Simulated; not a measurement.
# TiCl2: energy against volume, part 2 of 2

Aim, for TiCl2: follow the energy without spin against volume.

DFT r2SCAN, scalar-relativistic, plane waves, PAW.

### 4 V/V0 = 0.92, start: no spin polarisation

Contents of input.yaml:

```yaml
crystal:
  lattice:
    - [5.7030073808, 0.0, 0.0]
    - [0.0, 5.7030073808, 0.0]
    - [0.0, 0.0, 3.8012204869]
  atoms:
    - { symbol: Ti, position: [0.0, 0.0, 0.0] }
    - { symbol: Ti, position: [0.5, 0.5, 0.5] }
    - { symbol: Cl, position: [0.3026465161, 0.3026465161, 0.0] }
    - { symbol: Cl, position: [0.6973534839, 0.6973534839, 0.0] }
    - { symbol: Cl, position: [0.8026465161, 0.1973534839, 0.5] }
    - { symbol: Cl, position: [0.1973534839, 0.8026465161, 0.5] }
basis:
  ecutwfc: 500
kpoints:
  mp_grid: { grid: [6, 6, 10] }
hamiltonian:
  xc: r2scan
scf:
  occupations: { method: gaussian, width: 0.02 }
output:
  forces: true
  stress: true
  eigenvalues: true
```

On the command line:

```console
dft run input.yaml --threads 1 --pin off --max-ram 2560MiB --backend cpu --events-out ev --progress --plain --runs-dir out
```

The log of the run, shortened:

```text
[...]
SCF converged after 9 iterations
Free energy (F): -9351.550421 eV
[...]
E sigma→0 (E₀):  -9351.549121 eV
Entropy (-TS):   -0.002600 eV (-0.433 meV/atom)
Fermi energy:    8.736992 eV
[...]
--- Forces (eV/Å), atoms counted from 1 ---
  atom   1  Ti     0.00000000    -0.00000000     0.00000000
  atom   2  Ti     0.00000000    -0.00000000    -0.00000000
  atom   3  Cl    -0.29118338    -0.29118338     0.00000000
  atom   4  Cl     0.29118338     0.29118338    -0.00000000
  atom   5  Cl    -0.29118338     0.29118338    -0.00000000
  atom   6  Cl     0.29118338    -0.29118338     0.00000000
[...]
--- Stress (GPa, compression-positive) ---
        2.412976       0.000000       0.000000
        0.000000       2.412976       0.000000
        0.000000       0.000000      -4.625211
  P = ⅓ Tr σ = 0.0669 GPa (0.669 kbar)
--- Band table (eV; the first three rows and the last of 60) ---
[...]
```

It took 66 s on 1 thread of Intel Xeon at 2.50GHz (Skylake/Cascade Lake), shared host; peak memory 0.79 GiB.

Result: -1558.5915 eV/atom at zero smearing, pressure 0.07 GPa, largest force 0.412 eV/Å and no gap on the mesh.

### 5 V/V0 = 0.96, start: no spin polarisation

Edit input.yaml of step 4 so:

```diff
@@ -2,5 +2,5 @@
   lattice:
-    - [5.7030073808, 0.0, 0.0]
-    - [0.0, 5.7030073808, 0.0]
-    - [0.0, 0.0, 3.8012204869]
+    - [5.7844899235, 0.0, 0.0]
+    - [0.0, 5.7844899235, 0.0]
+    - [0.0, 0.0, 3.8555309744]
   atoms:
```

On the command line:

```console
dft run input.yaml --threads 1 --pin off --max-ram 2560MiB --backend cpu --events-out ev --progress --plain --runs-dir out
```

The log of the run, shortened:

```text
Warning: RAYON_NUM_THREADS=1 ignored (pool sized by the plan → 1); use --threads N
[...]
[... 4 set-up lines as earlier in the session ...]
[...]
Crystal: 6 atoms, lattice volume = 129.007 Å³
Basis set: ecut = 500 eV, 3299 PW (Γ), exchange–correlation on 180×180×120 points (64 copies of the dense FFT grid, shifted against one another)
Bands: 32, of which v1, the nominal top of the filled ones, is band 26 counted from 1 (25 counted from 0)
[... 1 set-up line as earlier in the session ...]
Space group: P42/mnm (ITA 136), of the structure as read, at distance tolerance 5.1e-5 Å
k-points: 60 of 360
[...]
SCF iter   1: F=—  HF=-9351.399343 eV  |F-HF|=—  |Δ(HF+E_count)|=         —  Δρ=8.84e-3  dr2=8.14e-2  dr2_τ=4.21e-2  ethr=1.77e-3  ⟨swp⟩=6.9  Hψ=8741  notcnv=0
[...]
SCF iter   9: F=-9351.507439 eV  HF=-9351.507439 eV  |F-HF|=2.33e-8  |Δ(HF+E_count)|=   6.92e-7  Δρ=1.16e-5  dr2=7.33e-8  dr2_τ=8.71e-9  ethr=1.92e-10  ⟨swp⟩=6.7  Hψ=8823  notcnv=0
[...]
SCF converged after 9 iterations
Free energy (F): -9351.507439 eV
[...]
E sigma→0 (E₀):  -9351.506051 eV
Entropy (-TS):   -0.002777 eV (-0.463 meV/atom)
Fermi energy:    8.208680 eV
[...]
--- Forces (eV/Å), atoms counted from 1 ---
  atom   1  Ti     0.00000000    -0.00000000    -0.00000000
  atom   2  Ti     0.00000000    -0.00000000    -0.00000000
  atom   3  Cl    -0.23509154    -0.23509154    -0.00000000
  atom   4  Cl     0.23509154     0.23509154     0.00000000
  atom   5  Cl    -0.23509154     0.23509154    -0.00000000
  atom   6  Cl     0.23509154    -0.23509154     0.00000000
[...]
--- Stress (GPa, compression-positive) ---
       -0.307040       0.000000       0.000000
        0.000000      -0.307040       0.000000
        0.000000       0.000000      -6.950000
  P = ⅓ Tr σ = -2.5214 GPa (-25.214 kbar)
--- Band table (eV; the first three rows and the last of 60) ---
[...]
```

Run time: 68 s. Hardware: 1 thread of Intel Xeon at 2.50GHz (Skylake/Cascade Lake), shared host; peak memory 0.8 GiB.

Result: -1558.5843 eV/atom at zero smearing, pressure -2.52 GPa, largest force 0.332 eV/Å and no gap on the mesh.

### 6 V/V0 = 1.04, start: no spin polarisation

Edit input.yaml of step 5 so:

```diff
@@ -2,5 +2,5 @@
   lattice:
-    - [5.7844899235, 0.0, 0.0]
-    - [0.0, 5.7844899235, 0.0]
-    - [0.0, 0.0, 3.8555309744]
+    - [5.9409026735, 0.0, 0.0]
+    - [0.0, 5.9409026735, 0.0]
+    - [0.0, 0.0, 3.9597846269]
   atoms:
```

On the command line:

```console
dft run input.yaml --threads 1 --pin off --max-ram 2560MiB --backend cpu --events-out ev --progress --plain --runs-dir out
```

The log of the run, shortened:

```text
[...]
SCF converged after 10 iterations
Free energy (F): -9351.208171 eV
[...]
E sigma→0 (E₀):  -9351.206455 eV
Entropy (-TS):   -0.003430 eV (-0.572 meV/atom)
Fermi energy:    7.249550 eV
[...]
--- Forces (eV/Å), atoms counted from 1 ---
  atom   1  Ti     0.00000000    -0.00000000     0.00000000
  atom   2  Ti     0.00000000     0.00000000     0.00000000
  atom   3  Cl    -0.14606366    -0.14606366     0.00000000
  atom   4  Cl     0.14606366     0.14606366     0.00000000
  atom   5  Cl    -0.14606366     0.14606366     0.00000000
  atom   6  Cl     0.14606366    -0.14606366     0.00000000
[...]
--- Stress (GPa, compression-positive) ---
       -4.114942       0.000000       0.000000
        0.000000      -4.114942       0.000000
        0.000000       0.000000     -10.057372
  P = ⅓ Tr σ = -6.0958 GPa (-60.958 kbar)
--- Band table (eV; the first three rows and the last of 60) ---
[...]
```

Run time: 83 s. Hardware: 1 thread of Intel Xeon at 2.50GHz (Skylake/Cascade Lake), shared host; peak memory 0.81 GiB.

Result: -1558.5344 eV/atom at zero smearing, pressure -6.10 GPa, largest force 0.207 eV/Å and no gap on the mesh.

### 7 V/V0 = 1.1, start: no spin polarisation

Edit input.yaml of step 6 so:

```diff
@@ -2,5 +2,5 @@
   lattice:
-    - [5.9409026735, 0.0, 0.0]
-    - [0.0, 5.9409026735, 0.0]
-    - [0.0, 0.0, 3.9597846269]
+    - [6.0530215429, 0.0, 0.0]
+    - [0.0, 6.0530215429, 0.0]
+    - [0.0, 0.0, 4.0345151182]
   atoms:
```

On the command line:

```console
dft run input.yaml --threads 1 --pin off --max-ram 2560MiB --backend cpu --events-out ev --progress --plain --runs-dir out
```

The log of the run, shortened:

```text
Warning: RAYON_NUM_THREADS=1 ignored (pool sized by the plan → 1); use --threads N
[...]
[... 4 set-up lines as earlier in the session ...]
[...]
Crystal: 6 atoms, lattice volume = 147.821 Å³
Basis set: ecut = 500 eV, 3783 PW (Γ), exchange–correlation on 180×180×120 points (64 copies of the dense FFT grid, shifted against one another)
Bands: 32, of which v1, the nominal top of the filled ones, is band 26 counted from 1 (25 counted from 0)
[... 1 set-up line as earlier in the session ...]
Space group: P42/mnm (ITA 136), of the structure as read, at distance tolerance 5.3e-5 Å
k-points: 60 of 360
[...]
SCF iter   1: F=—  HF=-9350.768680 eV  |F-HF|=—  |Δ(HF+E_count)|=         —  Δρ=7.90e-3  dr2=6.78e-2  dr2_τ=4.14e-2  ethr=1.77e-3  ⟨swp⟩=6.8  Hψ=8602  notcnv=0
[...]
SCF iter  11: F=-9350.856095 eV  HF=-9350.856095 eV  |F-HF|=1.02e-8  |Δ(HF+E_count)|=   4.05e-8  Δρ=7.85e-6  dr2=4.16e-8  dr2_τ=2.53e-9  ethr=1.92e-10  ⟨swp⟩=6.8  Hψ=6818  notcnv=0
[...]
SCF converged after 11 iterations
Free energy (F): -9350.856095 eV
[...]
E sigma→0 (E₀):  -9350.853911 eV
Entropy (-TS):   -0.004369 eV (-0.728 meV/atom)
Fermi energy:    6.602392 eV
[...]
--- Forces (eV/Å), atoms counted from 1 ---
  atom   1  Ti     0.00000000    -0.00000000    -0.00000000
  atom   2  Ti     0.00000000    -0.00000000    -0.00000000
  atom   3  Cl    -0.09591287    -0.09591287    -0.00000000
  atom   4  Cl     0.09591287     0.09591287     0.00000000
  atom   5  Cl    -0.09591287     0.09591287    -0.00000000
  atom   6  Cl     0.09591287    -0.09591287     0.00000000
[...]
--- Stress (GPa, compression-positive) ---
       -5.959005       0.000000       0.000000
        0.000000      -5.959005       0.000000
        0.000000       0.000000     -11.426561
  P = ⅓ Tr σ = -7.7815 GPa (-77.815 kbar)
--- Band table (eV; the first three rows and the last of 60) ---
[...]
```

Wall time 90 s (1 thread of Intel Xeon at 2.50GHz (Skylake/Cascade Lake), shared host); peak memory 0.82 GiB.

This run gives -1558.4757 eV/atom at zero smearing, pressure -7.78 GPa, largest force 0.136 eV/Å and no gap on the mesh.

### 8 V/V0 = 1.18, start: no spin polarisation

Edit input.yaml of step 7 so:

```diff
@@ -2,5 +2,5 @@
   lattice:
-    - [6.0530215429, 0.0, 0.0]
-    - [0.0, 6.0530215429, 0.0]
-    - [0.0, 0.0, 4.0345151182]
+    - [6.1963412414, 0.0, 0.0]
+    - [0.0, 6.1963412414, 0.0]
+    - [0.0, 0.0, 4.1300418706]
   atoms:
```

On the command line:

```console
dft run input.yaml --threads 1 --pin off --max-ram 2560MiB --backend cpu --events-out ev --progress --plain --runs-dir out
```

The log of the run, shortened:

```text
[...]
SCF converged after 12 iterations
Free energy (F): -9350.283667 eV
[...]
E sigma→0 (E₀):  -9350.280787 eV
Entropy (-TS):   -0.005761 eV (-0.960 meV/atom)
Fermi energy:    5.820991 eV
[...]
--- Forces (eV/Å), atoms counted from 1 ---
  atom   1  Ti     0.00000000    -0.00000000     0.00000000
  atom   2  Ti     0.00000000    -0.00000000     0.00000000
  atom   3  Cl    -0.04451092    -0.04451092     0.00000000
  atom   4  Cl     0.04451092     0.04451092     0.00000000
  atom   5  Cl    -0.04451092     0.04451092     0.00000000
  atom   6  Cl     0.04451092    -0.04451092     0.00000000
[...]
--- Stress (GPa, compression-positive) ---
       -7.523195       0.000000       0.000000
        0.000000      -7.523195       0.000000
        0.000000       0.000000     -12.375544
  P = ⅓ Tr σ = -9.1406 GPa (-91.406 kbar)
--- Band table (eV; the first three rows and the last of 60) ---
[...]
```

It took 1.7 min on 1 thread of Intel Xeon at 2.50GHz (Skylake/Cascade Lake), shared host; peak memory 0.89 GiB.

Read-out: -1558.3801 eV/atom at zero smearing, pressure -9.14 GPa, largest force 0.063 eV/Å and no gap on the mesh.

### 9 What the volume changes

The cell is scaled evenly at fixed fractional positions; V0 is the volume of the base cell. Start: no spin polarisation.

| V/V0 | energy above the lowest (meV/atom) | pressure (GPa) |
| --- | --- | --- |
| 0.80 | 96.9 | 13.1 |
| 0.86 | 21.5 | 5.4 |
| 0.92 | 0.00 | 0.1 |
| 0.96 | 7.18 | -2.5 |
| 1.00 | 27.2 | -4.5 |
| 1.04 | 57.1 | -6.1 |
| 1.10 | 116 | -7.8 |
| 1.18 | 211 | -9.1 |

### 10 Results

What follows sums up all 2 parts.

```
                                  quantity        value
lowest point, start “no spin polarisation”  V/V0 = 0.92
```

**Reading.** For the start “no spin polarisation” the lowest point lies at V/V0 = 0.92. The pressure passes through zero near V/V0 = 0.921, about 20.63 Å³/atom. The base cell is magnetic, so this curve without spin is not the ground state's.
